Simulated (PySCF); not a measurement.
# Ways to converge the SCF of LaH4⁻

Aim: find out which solver settings change the answer for LaH4⁻.

Program: PySCF 2.14.0. Level of theory: method and basis as typed in the scripts. These are calculated values, not measurements.

3 further runs of the same task are left out: 1 for a known fault of the program, 2 that didn't finish.

**1. The starting structure**

LaH4⁻: 5 atoms, charge -1, spin multiplicity 1.

Bond lengths: La1–H2 2.224 Å, La1–H3 2.224 Å, La1–H4 2.224 Å, La1–H5 2.224 Å. Angles: H2–La1–H3 109.5°, H2–La1–H4 109.5°, H2–La1–H5 109.5°, H3–La1–H4 109.5°, H3–La1–H5 109.5°, H4–La1–H5 109.5°.

As a file:

```
La    0.0000    0.0000    0.0000
H     1.8161   -0.0001    1.2842
H    -1.8161    0.0000    1.2842
H     0.0000    1.8161   -1.2841
H     0.0000   -1.8161   -1.2842
```

**2. Base script**

File input.py:

```python
from pyscf import gto, scf, mp

mol = gto.M(
    atom='La 0 0 0; H 1.8161 -0.0001 1.2842; H -1.8161 0 1.2842; H 0 1.8161 -1.2841; H 0 -1.8161 -1.2842',
    basis='crenbl',
    ecp={'La': 'crenbl'},
    charge=-1,
    spin=0,
    verbose=4,
)
mf = scf.RHF(mol)
mf.level_shift = 0.3
mf.kernel()
mp.MP2(mf).kernel()
mf.dip_moment()
print('orbital energies (hartree):', mf.mo_energy[..., max(0, mol.nelec[1]-3):mol.nelec[0]+3].round(4))
```

Started as:

```bash
$ OMP_NUM_THREADS=1 python input.py
```

The log of this run is left out.

In short: E(SCF) = -33.355246 Eh, 14 cycles, E(MP2) − E(SCF) = -0.19018 Eh.

The dipole of an ion depends on the origin.

**3. Convergence threshold 1e-05 hartree**

Run 1 changes convergence threshold: default → 1e-05 hartree.

Edit input.py of step 2 so:

```diff
@@ -11,2 +11,3 @@
 mf = scf.RHF(mol)
+mf.conv_tol = 1e-05
 mf.level_shift = 0.3
```

Started as:

```bash
$ OMP_NUM_THREADS=1 python input.py
```

What it wrote, cut to the lines that bear on the results:

```text
[lines on the frontier levels of each cycle are left out]
PySCF version 2.14.0

[INPUT] verbose = 4
[INPUT] num. atoms = 5
[INPUT] num. electrons = 16
[INPUT] charge = -1
[INPUT] spin (= nelec alpha-beta = 2S) = 0
[INPUT] symmetry False subgroup None
[INPUT] Mole.unit = angstrom
[INPUT] Symbol           X                Y                Z      unit          X                Y                Z       unit  Magmom
[INPUT]  1 La     0.000000000000   0.000000000000   0.000000000000 AA    0.000000000000   0.000000000000   0.000000000000 Bohr   0.0
[INPUT]  2 H      1.816100000000  -0.000100000000   1.284200000000 AA    3.431931614823  -0.000188972612   2.426786289166 Bohr   0.0
[INPUT]  3 H     -1.816100000000   0.000000000000   1.284200000000 AA   -3.431931614823   0.000000000000   2.426786289166 Bohr   0.0
[INPUT]  4 H      0.000000000000   1.816100000000  -1.284100000000 AA    0.000000000000   3.431931614823  -2.426597316554 Bohr   0.0
[INPUT]  5 H      0.000000000000  -1.816100000000  -1.284200000000 AA    0.000000000000  -3.431931614823  -2.426786289166 Bohr   0.0

nuclear repulsion = 11.3422615430198
number of shells = 30
number of NR pGTOs = 56
number of NR cGTOs = 56
basis = crenbl
ecp = {'La': 'crenbl'}

******** <class 'pyscf.scf.hf.RHF'> ********
method = RHF
initial guess = minao
damping factor = 0
level_shift factor = 0.3
DIIS = <class 'pyscf.scf.diis.CDIIS'>
diis_start_cycle = 1
diis_space = 8
diis_damp = 0
SCF conv_tol = 1e-05
SCF conv_tol_grad = None
SCF max_cycles = 50
direct_scf = True
direct_scf_tol = 1e-13
Set gradient conv threshold to 0.00316228
Initial guess from minao.
init E= -22.4077845223284
cycle= 1 E= -33.2582591279919  delta_E= -10.9  |g|= 0.968  |ddm|= 83.7
cycle= 2 E= -33.3405397916819  delta_E= -0.0823  |g|= 0.131  |ddm|= 1.97
cycle= 3 E= -33.3514749534443  delta_E= -0.0109  |g|= 0.0555  |ddm|= 0.813
cycle= 4 E= -33.354556737055  delta_E= -0.00308  |g|= 0.0223  |ddm|= 0.478
cycle= 5 E= -33.3551199728173  delta_E= -0.000563  |g|= 0.00918  |ddm|= 0.26
cycle= 6 E= -33.3552223469803  delta_E= -0.000102  |g|= 0.00384  |ddm|= 0.0894
cycle= 7 E= -33.3552412603755  delta_E= -1.89e-05  |g|= 0.00165  |ddm|= 0.0347
cycle= 8 E= -33.3552449571778  delta_E= -3.7e-06  |g|= 0.000735  |ddm|= 0.0154
Extra cycle  E= -33.355245859488  delta_E= -9.02e-07  |g|= 0.000208  |ddm|= 0.00907
converged SCF energy = -33.355245859488

******** <class 'pyscf.mp.mp2.RMP2'> ********
nocc = 8, nmo = 56
E(RMP2) = -33.5454285644864  E_corr = -0.190182704998405
E(SCS-RMP2) = -33.5458286098823  E_corr = -0.190582750394329
E_corr(same-spin) = -0.0434267256966436
E_corr(oppo-spin) = -0.146755979301762

WARN: System has nonzero charge -1; the dipole moment is origin-dependent.
Location of origin: [0. 0. 0.]

Dipole moment(X, Y, Z, Debye): -0.00000,  0.00038, -0.00035
orbital energies (hartree): [-0.1875 -0.1875 -0.1875  0.1477  0.1477  0.1477]
```

It took 1.5 s on 1 thread of Arm Neoverse N1, shared host; peak memory 0.13 GiB.

Outcome: E(SCF) = -33.355246 Eh (no change), 8 cycles, E(MP2) − E(SCF) = -0.19018 Eh.

**4. Second-order solver on**

Run 2 changes second-order solver: off → on.

Edit input.py of step 2 so:

```diff
@@ -12,2 +12,3 @@
 mf.level_shift = 0.3
+mf = mf.newton()
 mf.kernel()
```

Started as:

```bash
$ OMP_NUM_THREADS=1 python input.py
```

What it wrote:

```text
[... 23 set-up lines left out, the same as in an earlier log ...]
******** <class 'pyscf.soscf.newton_ah.SecondOrderRHF'> ********
method = SecondOrderRHF
[... 7 set-up lines left out, the same as in an earlier log ...]
SCF conv_tol = 1e-09
[... 4 set-up lines left out, the same as in an earlier log ...]
******** <class 'pyscf.scf.hf.RHF'> Newton solver flags ********
SCF tol = 1e-09
conv_tol_grad = None
max. SCF cycles = 50
[... 2 set-up lines left out, the same as in an earlier log ...]
max_cycle_inner = 12
max_stepsize = 0.05
ah_start_tol = 1e+09
ah_level_shift = 0
ah_conv_tol = 1e-12
ah_lindep = 1e-14
ah_start_cycle = 1
ah_max_cycle = 40
ah_grad_trust_region = 2.5
kf_interval = 4
kf_trust_region = 5
canonicalization = True
Set conv_tol_grad to 3.16228e-05
[... 1 set-up line left out, the same as in an earlier log ...]
Initial guess E= -33.2971875626397  |g|= 0.678722
macro= 0  E= -33.355244161364  delta_E= -0.0580566  |g|= 0.0404164  3 KF 9 JK
macro= 1  E= -33.3552459327114  delta_E= -1.77135e-06  |g|= 6.11417e-05  2 KF 6 JK
macro= 2  E= -33.3552459327122  delta_E= -7.67386e-13  |g|= 9.21441e-06  1 KF 2 JK
Canonicalize SCF orbitals
macro X = 3  E=-33.3552459327122  |g|= 9.21441e-06  total 7 KF 21 JK
converged SCF energy = -33.3552459327122

******** <class 'pyscf.mp.mp2.RMP2'> ********
nocc = 8, nmo = 56
E(RMP2) = -33.545427176981  E_corr = -0.190181244268844
E(SCS-RMP2) = -33.5458270325053  E_corr = -0.190581099793174
E_corr(same-spin) = -0.0434266076878147
E_corr(oppo-spin) = -0.14675463658103

WARN: System has nonzero charge -1; the dipole moment is origin-dependent.
Location of origin: [0. 0. 0.]

Dipole moment(X, Y, Z, Debye): -0.00000,  0.00038, -0.00035
orbital energies (hartree): [-0.1875 -0.1875 -0.1875  0.1477  0.1477  0.1477]
```

Wall time 1.6 s (1 thread of Arm Neoverse N1, shared host).

Outcome: E(SCF) = -33.355246 Eh (no change), 3 macro-iterations, E(MP2) − E(SCF) = -0.19018 Eh.

**5. Smearing width 0.001 hartree**

Run 3 changes smearing width: none → 0.001 hartree; step after the SCF: mp2 → none.

Edit input.py of step 2 so:

```diff
@@ -1,2 +1,2 @@
-from pyscf import gto, scf, mp
+from pyscf import gto, scf
 
@@ -11,5 +11,5 @@
 mf = scf.RHF(mol)
+mf = scf.addons.smearing_(mf, sigma=0.001, method='fermi')
 mf.level_shift = 0.3
 mf.kernel()
-mp.MP2(mf).kernel()
 mf.dip_moment()
```

Started as:

```bash
$ OMP_NUM_THREADS=1 python input.py
```

What it wrote:

```text
[... 23 set-up lines left out, the same as in an earlier log ...]
******** <class 'pyscf.scf.smearing.SmearingRHF'> ********
method = SmearingRHF
[... 12 set-up lines left out, the same as in an earlier log ...]
Set gradient conv threshold to 3.16228e-05
[... 1 set-up line left out, the same as in an earlier log ...]
init E= -22.4077845223284
    sigma = 0.001  Optimized mu = 0.0606907718867  entropy = -0
    Total E(T) = -33.2582591279919  Free energy = -33.2582591279919  E0 = -33.2582591279919
cycle= 1 E= -33.2582591279919  delta_E= -10.9  |g|= 0.605  |ddm|= 83.7
    sigma = 0.001  Optimized mu = 0.101715319995  entropy = -0
    Total E(T) = -33.3405397916819  Free energy = -33.3405397916819  E0 = -33.3405397916819
cycle= 2 E= -33.3405397916819  delta_E= -0.0823  |g|= 0.0692  |ddm|= 1.97
    sigma = 0.001  Optimized mu = 0.104894694811  entropy = -0
    Total E(T) = -33.3514749534443  Free energy = -33.3514749534443  E0 = -33.3514749534443
cycle= 3 E= -33.3514749534443  delta_E= -0.0109  |g|= 0.029  |ddm|= 0.813
    sigma = 0.001  Optimized mu = 0.0901153139677  entropy = -0
    Total E(T) = -33.354556737055  Free energy = -33.354556737055  E0 = -33.354556737055
cycle= 4 E= -33.354556737055  delta_E= -0.00308  |g|= 0.0119  |ddm|= 0.478
    sigma = 0.001  Optimized mu = 0.0931037109295  entropy = -0
    Total E(T) = -33.3551199728173  Free energy = -33.3551199728173  E0 = -33.3551199728173
cycle= 5 E= -33.3551199728173  delta_E= -0.000563  |g|= 0.0048  |ddm|= 0.26
    sigma = 0.001  Optimized mu = 0.0913449176266  entropy = -0
    Total E(T) = -33.3552223469803  Free energy = -33.3552223469803  E0 = -33.3552223469803
cycle= 6 E= -33.3552223469803  delta_E= -0.000102  |g|= 0.00204  |ddm|= 0.0894
    sigma = 0.001  Optimized mu = 0.0917308594154  entropy = -0
    Total E(T) = -33.3552412603755  Free energy = -33.3552412603755  E0 = -33.3552412603755
cycle= 7 E= -33.3552412603755  delta_E= -1.89e-05  |g|= 0.000827  |ddm|= 0.0347
    sigma = 0.001  Optimized mu = 0.091575328127  entropy = -0
    Total E(T) = -33.3552449571778  Free energy = -33.3552449571778  E0 = -33.3552449571778
cycle= 8 E= -33.3552449571778  delta_E= -3.7e-06  |g|= 0.000373  |ddm|= 0.0154
    sigma = 0.001  Optimized mu = 0.0915325329609  entropy = -0
    Total E(T) = -33.355245726938  Free energy = -33.355245726938  E0 = -33.355245726938
cycle= 9 E= -33.355245726938  delta_E= -7.7e-07  |g|= 0.000176  |ddm|= 0.00714
    sigma = 0.001  Optimized mu = 0.091531425939  entropy = -0
    Total E(T) = -33.3552458883431  Free energy = -33.3552458883431  E0 = -33.3552458883431
cycle= 10 E= -33.3552458883431  delta_E= -1.61e-07  |g|= 8.07e-05  |ddm|= 0.00301
    sigma = 0.001  Optimized mu = 0.0915287454972  entropy = -0
    Total E(T) = -33.3552459229443  Free energy = -33.3552459229443  E0 = -33.3552459229443
cycle= 11 E= -33.3552459229443  delta_E= -3.46e-08  |g|= 3.74e-05  |ddm|= 0.0012
    sigma = 0.001  Optimized mu = 0.0915273106232  entropy = -0
    Total E(T) = -33.3552459305607  Free energy = -33.3552459305607  E0 = -33.3552459305607
cycle= 12 E= -33.3552459305607  delta_E= -7.62e-09  |g|= 1.73e-05  |ddm|= 0.000474
    sigma = 0.001  Optimized mu = 0.0915257560941  entropy = -0
    Total E(T) = -33.3552459322556  Free energy = -33.3552459322556  E0 = -33.3552459322556
cycle= 13 E= -33.3552459322556  delta_E= -1.69e-09  |g|= 8.31e-06  |ddm|= 0.000193
    sigma = 0.001  Optimized mu = 0.0915255867216  entropy = -0
    Total E(T) = -33.3552459326287  Free energy = -33.3552459326287  E0 = -33.3552459326287
cycle= 14 E= -33.3552459326287  delta_E= -3.73e-10  |g|= 3.87e-06  |ddm|= 7.78e-05
    sigma = 0.001  Optimized mu = 0.0212145741659  entropy = -0
    Total E(T) = -33.3552459327263  Free energy = -33.3552459327263  E0 = -33.3552459327263
Extra cycle  E= -33.3552459327263  delta_E= -9.76e-11  |g|= 1.93e-06  |ddm|= 5.14e-05
converged SCF energy = -33.3552459327263

WARN: System has nonzero charge -1; the dipole moment is origin-dependent.
Location of origin: [0. 0. 0.]

Dipole moment(X, Y, Z, Debye): -0.00000,  0.00038, -0.00035
orbital energies (hartree): [-0.1875 -0.1875 -0.1875  0.1477  0.1477  0.1477]
```

Wall time 1.4 s (1 thread of Arm Neoverse N1, shared host).

Outcome: E(SCF) = -33.355246 Eh (no change), 14 cycles.

The energy is that at the smeared occupations, without the entropy term.

**6. Side by side**

```csv
run,E(SCF) (hartree),from base (eV),cycles,gap (eV),after the SCF
base,-33.355246,0,14,9.12,MP2 correlation -5.175 eV
convergence threshold 1e-05 hartree,-33.355246,0.0000,8,9.12,MP2 correlation -5.175 eV
second-order solver on,-33.355246,0.0000,3 macro,9.12,MP2 correlation -5.175 eV
smearing width 0.001 hartree,-33.355246,0.0000,14,n/a,n/a
```

Wall time on 1 thread of Arm Neoverse N1, shared host, start-up included: base 1.7 s; convergence threshold 1e-05 hartree 1.5 s; second-order solver on 1.6 s; smearing width 0.001 hartree 1.4 s.

Distance from each run's final energy (log10 hartree) by cycle:

```csv
run,cycle 1,cycle 2,cycle 3,cycle 5,cycle 8,cycle 12
base,-1.0,-1.8,-2.4,-3.9,-6.0,-8.7
convergence threshold 1e-05 hartree,-1.0,-1.8,-2.4,-3.9,-6.0,done
second-order solver on,-5.8,< -11,< -11,done,done,done
smearing width 0.001 hartree,-1.0,-1.8,-2.4,-3.9,-6.0,-8.7
```

What this shows: The SCF energy stays the same, to the digits that matter, with convergence threshold 1e-05 hartree or second-order solver on or smearing width 0.001 hartree.
